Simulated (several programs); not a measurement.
Many methods on one cell: TlI (h-MgO type)

TlI in the h-MgO-type structure, relaxed with r2SCAN in the unnamed code, was computed with several methods. The symmetry is P6_3/mmc (No. 194, hexagonal); a = 5.986 Å, c = 7.031 Å in the conventional setting, 54.54 Å³ an atom. Tl has 5 I at 3.46–3.52 Å; I has 5 Tl at 3.46–3.52 Å. (Calculated; spin-unpolarised; the phase may be known or hypothetical.)

```yaml
crystal:
  lattice:
    - [5.98603, 0.00000, 0.00000]
    - [-2.99301, 5.18405, 0.00000]
    - [0.00000, 0.00000, 7.03075]
  atoms:
    - { symbol: Tl, position: [0.33333, 0.66667, 0.25000] }
    - { symbol: Tl, position: [0.66667, 0.33333, 0.75000] }
    - { symbol: I, position: [0.66667, 0.33333, 0.25000] }
    - { symbol: I, position: [0.33333, 0.66667, 0.75000] }
```

Gaps and times are for a single point on this cell; volume and bulk modulus come from each method's own relaxation or energy curve at fixed shape, which is too stiff where a cell has free coordinates or axes. Times are rough, from shared hosts (Arm Neoverse V1; Intel Xeon Platinum 8259CL CPU @ 2.50GHz), and each method has its own mesh and cell size. A double dagger marks a value from a curve with shape and coordinates held. PM6 (MOPAC), PM7 (MOPAC), GFN1-xTB (tblite), GFN2-xTB (tblite) treat a cluster of cells at its zone centre, which samples few k points: where these miss a band edge, the gap comes out too large for that reason alone. Gaps from k meshes are read at a limited set of points (mesh, symmetry points, PBE's band edges), so each method's own least gap may be somewhat smaller. xTB and the PM methods were fitted mostly to molecules, and can miss a solid's gap by electronvolts. Minimal bases can be far off for gaps. Times of the plane-wave ladder aren't listed, since it ran on unlike processors and cards. GLLB-SC's gap includes the derivative discontinuity. G0W0 is at finite bands, cutoff and mesh. d marks a direct gap, i an indirect one (no mark: not told apart), a dash a value that wasn't computed or didn't pass its checks.

| method | kind | gap (eV) | own volume (Å³/atom) | bulk modulus (GPa) | atoms computed | processor time |
| --- | --- | --- | --- | --- | --- | --- |
| PBEsol | semilocal | – | 51.14 | – | 4 | – |
| GFN1-xTB (tblite) | tight binding | 3.69 | – | – | cluster | – |
| GFN2-xTB (tblite) | tight binding | 6.61 | – | – | cluster | – |
| light PBE (260 eV and a coarse mesh) | light plane-wave | 2.80 d | – | – | 4 | 2.5 s |
| PM7 (MOPAC) | semi-empirical | 7.70 | – | – | cluster | – |
| PBE/SZV (CP2K) | small basis | 2.80 d | 58.35‡ | – | 4 | – |
| PBE/single zeta (GPAW) | small basis | 2.76 d | – | – | 4 | – |
| PBE | semilocal | 2.81 d | 55.98 | – | 4 | – |
| PM6 (MOPAC) | semi-empirical | 4.63 | – | – | cluster | – |
| LDA | semilocal | 2.63 d | – | – | 4 | – |
| PBE/DZVP (CP2K) | small basis | 2.79 d | 56.73‡ | – | 4 | – |
| r2SCAN | semilocal | 3.22 d | 54.54 | – | 4 | – |
| GLLB-SC (GPAW) | model potential | 4.67 | – | – | 4 | – |
| PBE+SOC | semilocal | 2.12 d | – | – | 4 | – |
| G0W0@PBE (80 eV screening cutoff) | many-body | 3.97 | – | – | 4 | – |

Against r2SCAN (3.22 eV) and with closed or daggered gaps left aside, the nearest gap at the points sampled is that of PBE (-0.41 eV) and the farthest that of PM7 (MOPAC) (+4.48 eV). r2SCAN is only a yardstick of convenience: semilocal gaps usually lie below measured ones, which GLLB-SC and hybrids aim to mend.

Volumes against r2SCAN's: PBEsol -6.2 %, PBE +2.6 %.

Only the rows marked +SOC include spin-orbit coupling.
